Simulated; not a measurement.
# EuTe2 (I4/mcm): energies of magnetic orders, part 2 of 4

Aim: at the geometry relaxed with parallel moments, start EuTe2 (I4/mcm) in several magnetic orders and compare their energies.

DFT r²SCAN, scalar-relativistic, plane waves, PAW. Earlier steps stand in the parts before.

## Step 3: Ferromagnetic, larger cell

The input, input.yaml:

```yaml
crystal:
  lattice:
    - [6.981512891, 0.0, 0.0]
    - [0.0, 6.981512891, 0.0]
    - [0.0, 0.0, 8.1460720936]
  atoms:
    - { symbol: Eu, position: [0.0, 0.0, 0.75], spin: 6.0 }
    - { symbol: Eu, position: [0.0, 0.0, 0.25], spin: 6.0 }
    - { symbol: Te, position: [0.1433445228, 0.3566554772, 0.0] }
    - { symbol: Te, position: [0.3566554772, 0.1433445228, 0.5] }
    - { symbol: Te, position: [0.6433445228, 0.1433445228, 0.0] }
    - { symbol: Te, position: [-0.1433445228, 0.3566554772, 0.5] }
    - { symbol: Eu, position: [0.5, 0.5, 1.25], spin: 6.0 }
    - { symbol: Eu, position: [0.5, 0.5, 0.75], spin: 6.0 }
    - { symbol: Te, position: [0.6433445228, 0.8566554772, 0.5] }
    - { symbol: Te, position: [0.8566554772, 0.6433445228, 1.0] }
    - { symbol: Te, position: [1.1433445228, 0.6433445228, 0.5] }
    - { symbol: Te, position: [0.3566554772, 0.8566554772, 1.0] }
basis:
  ecutwfc: 500
  ecutrho_ratio: 4
kpoints:
  mp_grid: { grid: [6, 6, 4] }
hamiltonian:
  xc: r2scan
scf:
  occupations: { method: gaussian, width: 0.05 }
  lower_state_search: "off"
output:
  forces: true
  stress: true
  eigenvalues: true
  populations: true
magnetization:
  spin_polarized: true
```

Command:

```console
$ dft run input.yaml --threads 8 --pin off --max-ram 22528MiB --backend cpu --events-out ev --progress --plain --runs-dir out
```

The log of the run:

```text
Warning: RAYON_NUM_THREADS=8 ignored (pool sized by the plan → 8); use --threads N
Eu: projections on atomic orbitals take those of the free atom [Kr 4d10] 4f7 5s2 5p6 5d0 6s2, of charge +0.00 (hamiltonian.pseudopotentials.projection_atoms); the dataset's partial waves leave at most 1.0e-3 of an orbital's norm unspanned inside its sphere
Engine: dft, x86_64-unknown-linux-gnu
Pseudopotentials: kind: paw
Pseudopotential: Eu, paw, valence charge 17, recommended cutoff 500 eV (meta_gga), Eu.paw
Pseudopotential: Te, paw, valence charge 16, recommended cutoff 500 eV (meta_gga), Te.paw
Functional definition: r2SCAN
  parameter k0 = 0.174
  parameter k1 = 0.065
  parameter a1 = 4.9479
  exchange = r2scan_x(k0 = k0, k1 = k1, a1 = a1)
  correlation = r2scan_c
Crystal: 12 atoms, lattice volume = 397.052 Å³
Basis set: ecut = 500 eV, 10073 PW (Γ), exchange–correlation on 216×216×240 points (64 copies of the dense FFT grid, shifted against one another)
Bands: 132, of which v1, the nominal top of the filled ones, is band 98 counted from 1 (97 counted from 0)
Symmetry: 32 space group operations
Space group: I4/mcm (ITA 140), of the structure as read, at distance tolerance 7.3e-5 Å
Magnetic group: BNS 140.541 (UNI 1201), of the structure as read, at distance tolerance 7.3e-5 Å
k-points: 30 of 144
Non-local potential: Eu, projectors of the file, l = 0: 3, l = 1: 2, l = 2: 2, l = 3: 3
Non-local potential: Te, projectors of the file, l = 0: 2, l = 1: 2, l = 2: 2, l = 3: 2
PAW form: soft (Blöchl's): semilocal exchange-correlation on the pseudo side does not see the compensation charge
PAW frozen core: Eu, regenerated for the run's functional (the file was generated under x = pbe(κ = 0.804, μ = 0.2195149727645171), c = pbe(β = 0.06672455060314922))
PAW frozen core: Te, regenerated for the run's functional (the file was generated under x = pbe(κ = 0.804, μ = 0.2195149727645171), c = pbe(β = 0.06672455060314922))
PAW one-centre angular grid: Eu, 2702 points (default); XC on 160 Gauss nodes
PAW one-centre angular grid: Te, 590 points (default); XC on 160 Gauss nodes
Initial density: superposition of atomic densities (chi_scale 0.1, normalization cell)
Starting moments: Σ|m| = 24 μB on 4 of 12 sites
Initial wavefunctions: pseudopotential atomic-orbital guess
Functional: x = r2scan, c = r2scan; τ floored in thin density (d = 2e-4 eV/Å³)
SCF iter   1: F=-91085.920061 eV  HF=-91079.867327 eV  |F-HF|=6.05e0  |Δ(HF+E_count)|=         —  Δρ=2.26e-1 (↑2.26e-1 ↓1.72e-1)  dr2=1.47e1  dr2_τ=8.19e-1  dr2_m=1.43e2  M=28.017 μB ∫|m|=29.637 μB  β_m=1.00  ethr=3.10e-3  ⟨swp⟩=5.8  Hψ=29557  notcnv=0  defer=93
preconditioner: auto → Kerker (q_TF=auto, 2.425 Å⁻¹)  [metal: Δε(μ)=0.045 eV  Ē_g=6.406 eV  σ=0.050 eV  W_gap=0.46  n_scr=90 (ndim 8)  ℏωp=17.1 eV  f_vac=0.000  D(μ)=0.74/eV (n_scr^D=0)]
spin=Collinear: Kerker preconditioning applied to the charge; magnetization (m = ρ↑ − ρ↓) channel mixes plain (no charge-response kernel on spin).
SCF iter   2: F=-91090.496747 eV  HF=-91042.912506 eV  |F-HF|=4.76e1  |Δ(HF+E_count)|=    3.70e1  Δρ=4.29e-2 (↑4.29e-2 ↓2.11e-2)  dr2=3.99e0  dr2_τ=3.07e-1  dr2_m=3.31e0  M=28.000 μB ∫|m|=29.142 μB  β_m=1.00  ethr=3.10e-3  ⟨swp⟩=3.5  Hψ=18965  notcnv=0  defer=1011  κ⁻¹=1.0e0(r=1)
preconditioner: auto → Resta (q_TF=auto, 2.425 Å⁻¹)  ε∞=5.5  [insulator: Δε(μ)=0.126 eV  Ē_g=8.648 eV  σ=0.050 eV  W_gap=0.72  n_scr=90 (ndim 8)  ℏωp=18.3 eV  f_vac=0.000  D(μ)=0.31/eV (n_scr^D=0)  ε∞_Penn≈5.5]
spin=Collinear: Resta preconditioning applied to the charge; magnetization (m = ρ↑ − ρ↓) channel mixes plain (no charge-response kernel on spin).
SCF iter   3: F=-91091.887437 eV  HF=-91056.456947 eV  |F-HF|=3.54e1  |Δ(HF+E_count)|=    1.35e1  Δρ=6.30e-3 (↑6.30e-3 ↓5.25e-3)  dr2=5.53e-1  dr2_τ=6.73e-3  dr2_m=1.37e-2  M=27.998 μB ∫|m|=28.677 μB  β_m=1.00  ethr=2.03e-3  ⟨swp⟩=5.0  Hψ=17290  notcnv=0  defer=1052  κ⁻¹=1.5e-2(r=2)
SCF iter   4: F=-91093.312806 eV  HF=-91074.075463 eV  |F-HF|=1.92e1  |Δ(HF+E_count)|=    1.76e1  Δρ=6.65e-3 (↑6.65e-3 ↓4.34e-3)  dr2=5.62e-1  dr2_τ=1.65e-2  dr2_m=1.68e-2  M=28.000 μB ∫|m|=28.752 μB  β_m=1.00  ethr=2.82e-4  ⟨swp⟩=4.8  Hψ=17272  notcnv=0  defer=1053  κ⁻¹=3.2e-3(r=3)
SCF iter   5: F=-91092.792635 eV  HF=-91085.146161 eV  |F-HF|=7.65e0  |Δ(HF+E_count)|=    1.11e1  Δρ=2.31e-2 (↑2.31e-2 ↓3.00e-3)  dr2=1.54e0  dr2_τ=1.28e-2  dr2_m=5.77e-1  M=27.689 μB ∫|m|=28.099 μB  β_m=0.30  ethr=2.82e-4  ⟨swp⟩=4.9  Hψ=18788  notcnv=0  defer=1045  κ⁻¹=9.2e-4(r=4)
SCF iter   6: F=-91094.431167 eV  HF=-91089.955713 eV  |F-HF|=4.48e0  |Δ(HF+E_count)|=    4.81e0  Δρ=7.00e-3 (↑7.00e-3 ↓4.02e-3)  dr2=4.51e-1  dr2_τ=8.80e-3  dr2_m=2.36e-2  M=28.000 μB ∫|m|=28.661 μB  β_m=1.00  ethr=2.82e-4  ⟨swp⟩=5.1  Hψ=17763  notcnv=0  defer=1039  κ⁻¹=2.4e-4(r=5)
SCF iter   7: F=-91095.092875 eV  HF=-91092.714378 eV  |F-HF|=2.38e0  |Δ(HF+E_count)|=    2.76e0  Δρ=2.34e-3 (↑1.35e-3 ↓2.34e-3)  dr2=1.39e-2  dr2_τ=5.57e-3  dr2_m=1.13e-2  M=27.999 μB ∫|m|=28.510 μB  β_m=1.00  ethr=2.30e-4  ⟨swp⟩=3.6  Hψ=16808  notcnv=0  defer=1042  κ⁻¹=5.7e-6(r=6)
SCF iter   8: F=-91094.921850 eV  HF=-91094.268036 eV  |F-HF|=6.54e-1  |Δ(HF+E_count)|=    1.55e0  Δρ=7.24e-3 (↑7.24e-3 ↓1.81e-3)  dr2=3.01e-1  dr2_τ=2.03e-3  dr2_m=3.21e-2  M=28.000 μB ∫|m|=28.618 μB  β_m=1.00  ethr=7.11e-6  ⟨swp⟩=3.8  Hψ=17385  notcnv=0  defer=1046  κ⁻¹=3.4e-6(r=7)
SCF iter   9: F=-91095.246893 eV  HF=-91094.843157 eV  |F-HF|=4.04e-1  |Δ(HF+E_count)|=   5.75e-1  Δρ=1.29e-3 (↑1.29e-3 ↓1.13e-3)  dr2=1.20e-2  dr2_τ=1.31e-3  dr2_m=2.64e-3  M=28.000 μB ∫|m|=28.502 μB  β_m=1.00  ethr=7.11e-6  ⟨swp⟩=4.6  Hψ=16267  notcnv=0  defer=1047  κ⁻¹=5.8e-7(r=8)
SCF iter  10: F=-91095.271765 eV  HF=-91095.092412 eV  |F-HF|=1.79e-1  |Δ(HF+E_count)|=   2.49e-1  Δρ=6.42e-4 (↑6.42e-4 ↓6.01e-4)  dr2=3.56e-3  dr2_τ=3.51e-4  dr2_m=6.11e-4  M=28.000 μB ∫|m|=28.501 μB  β_m=1.20  ethr=6.11e-6  ⟨swp⟩=2.5  Hψ=14835  notcnv=0  defer=1043
[... 1 line left out ...]
spin-set hold released at iteration 10 (site moments contracting): the magnetisation degrees of freedom join the quasi-Newton model from the next iteration; the mixer history was flushed
[... 1 line left out ...]
SCF iter  12: F=-91095.284539 eV  HF=-91095.233806 eV  |F-HF|=5.07e-2  |Δ(HF+E_count)|=   4.67e-2  Δρ=1.93e-4 (↑1.67e-4 ↓1.93e-4)  dr2=6.48e-5  dr2_τ=7.29e-5  dr2_m=1.02e-4  M=28.000 μB ∫|m|=28.496 μB  β_m=1.20  ethr=7.95e-8  ⟨swp⟩=3.0  Hψ=13762  notcnv=0  defer=1043  κ⁻¹=4.6e-2(r=2)
SCF iter  13: F=-91095.287512 eV  HF=-91095.276833 eV  |F-HF|=1.07e-2  |Δ(HF+E_count)|=   4.30e-2  Δρ=5.81e-5 (↑5.55e-5 ↓5.81e-5)  dr2=2.77e-5  dr2_τ=5.63e-6  dr2_m=5.42e-6  M=28.000 μB ∫|m|=28.496 μB  β_m=1.20  ethr=3.31e-8  ⟨swp⟩=3.0  Hψ=18515  notcnv=0  defer=1043  κ⁻¹=3.4e-3(r=3)
SCF iter  14: F=-91095.288154 eV  HF=-91095.286710 eV  |F-HF|=1.44e-3  |Δ(HF+E_count)|=   9.88e-3  Δρ=8.52e-5 (↑8.52e-5 ↓2.69e-5)  dr2=1.45e-5  dr2_τ=7.52e-7  dr2_m=8.87e-6  M=28.000 μB ∫|m|=28.492 μB  β_m=1.20  ethr=1.41e-8  ⟨swp⟩=3.0  Hψ=17066  notcnv=0  defer=1043  κ⁻¹=5.4e-4(r=4)
SCF iter  15: F=-91095.288242 eV  HF=-91095.288237 eV  |F-HF|=5.00e-6  |Δ(HF+E_count)|=   1.53e-3  Δρ=9.20e-5 (↑9.20e-5 ↓1.48e-5)  dr2=3.00e-5  dr2_τ=5.55e-8  dr2_m=7.26e-6  M=28.000 μB ∫|m|=28.491 μB  β_m=1.20  ethr=7.38e-9  ⟨swp⟩=3.0  Hψ=13620  notcnv=0  defer=1043  κ⁻¹=3.0e-5(r=5)
SCF iter  16: F=-91095.288256 eV  HF=-91095.288225 eV  |F-HF|=3.01e-5  |Δ(HF+E_count)|=   1.15e-5  Δρ=3.75e-5 (↑3.75e-5 ↓8.40e-6)  dr2=5.01e-6  dr2_τ=3.05e-8  dr2_m=1.36e-6  M=28.000 μB ∫|m|=28.491 μB  β_m=1.20  ethr=7.38e-9  ⟨swp⟩=2.0  Hψ=11459  notcnv=0  defer=1043  κ⁻¹=9.2e-6(r=6)
SCF iter  17: F=-91095.288258 eV  HF=-91095.288231 eV  |F-HF|=2.74e-5  |Δ(HF+E_count)|=   5.33e-6  Δρ=7.60e-6 (↑7.60e-6 ↓6.48e-6)  dr2=1.84e-7  dr2_τ=2.52e-8  dr2_m=1.05e-7  M=28.000 μB ∫|m|=28.491 μB  β_m=1.20  ethr=2.55e-9  ⟨swp⟩=2.0  Hψ=11377  notcnv=0  defer=1043  κ⁻¹=1.8e-6(r=7)
SCF iter  18: F=-91095.288260 eV  HF=-91095.288254 eV  |F-HF|=5.65e-6  |Δ(HF+E_count)|=   2.35e-5  Δρ=2.59e-6 (↑2.59e-6 ↓1.73e-6)  dr2=1.76e-8  dr2_τ=3.47e-9  dr2_m=8.96e-9  M=28.000 μB ∫|m|=28.491 μB  β_m=1.20  ethr=5.10e-11  ⟨swp⟩=16.6  Hψ=54330  notcnv=0  κ⁻¹=7.4e-7(r=8)
SCF iter  19: F=-91095.288260 eV  HF=-91095.288255 eV  |F-HF|=5.31e-6  |Δ(HF+E_count)|=   3.38e-7  Δρ=4.06e-6 (↑4.06e-6 ↓1.66e-6)  dr2=3.18e-8  dr2_τ=4.02e-9  dr2_m=2.84e-8  M=28.000 μB ∫|m|=28.491 μB  β_m=1.20  ethr=9.00e-12  ⟨swp⟩=4.5  Hψ=22425  notcnv=0  κ⁻¹=9.8e-7(r=8)
SCF iter  20: F=-91095.288260 eV  HF=-91095.288259 eV  |F-HF|=1.47e-6  |Δ(HF+E_count)|=   4.16e-6  Δρ=2.72e-6 (↑2.72e-6 ↓9.16e-7)  dr2=1.86e-8  dr2_τ=1.11e-9  dr2_m=1.11e-8  M=28.000 μB ∫|m|=28.491 μB  β_m=1.20  ethr=9.00e-12  ⟨swp⟩=4.8  Hψ=27221  notcnv=0  κ⁻¹=3.1e-6(r=8)
SCF iter  21: F=-91095.288260 eV  HF=-91095.288260 eV  |F-HF|=5.86e-9  |Δ(HF+E_count)|=   1.59e-6  Δρ=3.16e-7 (↑3.16e-7 ↓1.46e-7)  dr2=3.86e-10  dr2_τ=4.23e-12  dr2_m=9.41e-11  M=28.000 μB ∫|m|=28.491 μB  ethr=9.00e-12  ⟨swp⟩=5.4  Hψ=29069  notcnv=0
SCF 1 converged in 21 iterations: F = -91095.288260 eV  dr2 = 3.86e-10
this state was not tested for a lower state beside it, because the mixer in use, unlike msr1, does not test its closes by its own steps (another_mixer; see scf.mixing.algorithm and scf.lower_state_search)
SCF converged after 21 iterations
Magnetization: 28.0000 μB (112.0000 up, 84.0000 down)
Absolute magnetization: 28.5012 μB (∫|ρ↑−ρ↓|, with the PAW one-centre terms)
Spin contamination: 0.0744 ħ² per cell (⟨S²⟩ above its minimum at these occupations)
Per-site moments (μB) at R_I (Å): [(6.87171421654872, 1.3896416464924746), (6.871714216548721, 1.3896416464924746), (-0.013945791625357761, 1.1676148070381753), (-0.013945791625357548, 1.1676148070381753), (-0.013945791625356703, 1.1676148070381753), (-0.013945791625357036, 1.1676148070381753), (6.871714216548721, 1.3896416464924743), (6.871714216548721, 1.3896416464924743), (-0.013945791625357699, 1.1676148070381753), (-0.013945791625357284, 1.1676148070381753), (-0.013945791625356953, 1.1676148070381753), (-0.013945791625357012, 1.1676148070381753)]
Free energy (F): -91095.288260 eV
Harris-Foulkes:  -91095.288260 eV  (|F-HF|=5.86e-9)
Internal energy: -91095.286488 eV  (E = F + TS)
E sigma→0 (E₀):  -91095.287374 eV
Entropy (-TS):   -0.001772 eV (-0.148 meV/atom)
Fermi energy:    10.313288 eV
--- Per-component energies (eV) ---
  E_band       = -2165.478679
  E_kinetic    = 2847.125451
  E_local      = -17734.614607  (includes V_loc(G=0)·N_el)
  E_nonlocal   = -580.750620
  E_hartree    = 9509.941540
  E_xc         = -1607.099875
  E_vxc        = -1795.361554  (∫ρ·V_xc dr)
  E_paw        = -63129.562585  (= ΣΔE_a)
  E_vpaw       = -4027.273108  (= ΣTr[D̂ρ^β])
  E_aug_tail   = -0.000307  (compensation charges beyond the density's cutoff)
  E_vtau       = 105.514042  (kinetic-family band-sum trace: ∫τ·v_τ [+ j·A + Jᵃ·Aᵃ] dr)
  E_ewald      = -20403.727304
  E_core_change = 3.401818  (= ΣΔE_core)
  E_smearing   = -0.001772  (= −TS)
  E_closure    = -0.000000  (closes the sum)
  Σ components = -91095.288260   (vs F -91095.288260, Δ=0.00e0)
--- Forces (eV/Å), atoms counted from 1 ---
  atom   1  Eu     0.00000000     0.00000000    -0.00000000
  atom   2  Eu     0.00000000     0.00000000    -0.00000000
  atom   3  Te    -0.00194122     0.00194122     0.00000000
  atom   4  Te     0.00194122    -0.00194122    -0.00000000
  atom   5  Te    -0.00194122    -0.00194122     0.00000000
  atom   6  Te     0.00194122     0.00194122     0.00000000
  atom   7  Eu     0.00000000     0.00000000    -0.00000000
  atom   8  Eu     0.00000000     0.00000000     0.00000000
  atom   9  Te    -0.00194122     0.00194122     0.00000000
  atom  10  Te     0.00194122    -0.00194122    -0.00000000
  atom  11  Te    -0.00194122    -0.00194122     0.00000000
  atom  12  Te     0.00194122     0.00194122     0.00000000
  max |Σ_I F_I| component: 4.77e-18 eV/Å
--- Stress (GPa, compression-positive) ---
       -0.009758       0.000000       0.000000
        0.000000      -0.009758       0.000000
        0.000000       0.000000       0.025016
  P = ⅓ Tr σ = 0.0018 GPa (0.018 kbar)
--- Band table (eV; the first three rows and the last of 60) ---
[... 4 lines left out ...]
--- Löwdin populations: 12 sites ---
  site symbol       q [e]    m [muB]
     0     Eu     16.8829     7.0300
     1     Eu     16.8829     7.0300
     2     Te     16.0171    -0.0218
     3     Te     16.0171    -0.0218
     4     Te     16.0171    -0.0218
     5     Te     16.0171    -0.0218
     6     Eu     16.8829     7.0300
     7     Eu     16.8829     7.0300
     8     Te     16.0171    -0.0218
     9     Te     16.0171    -0.0218
    10     Te     16.0171    -0.0218
    11     Te     16.0171    -0.0218
  spilling = 0.001693 (of n_electrons = 196.000000)
```

It took 64 s on 8 threads of Intel Xeon 6975P-C (Granite Rapids), shared host; peak memory 5.1 GiB.

In short: volume 33.088 Å³/atom, pressure 0.00 GPa, no gap, spin moments in the atoms' spheres Eu 6.87 μB.

(Continued in part 3 of 4.)
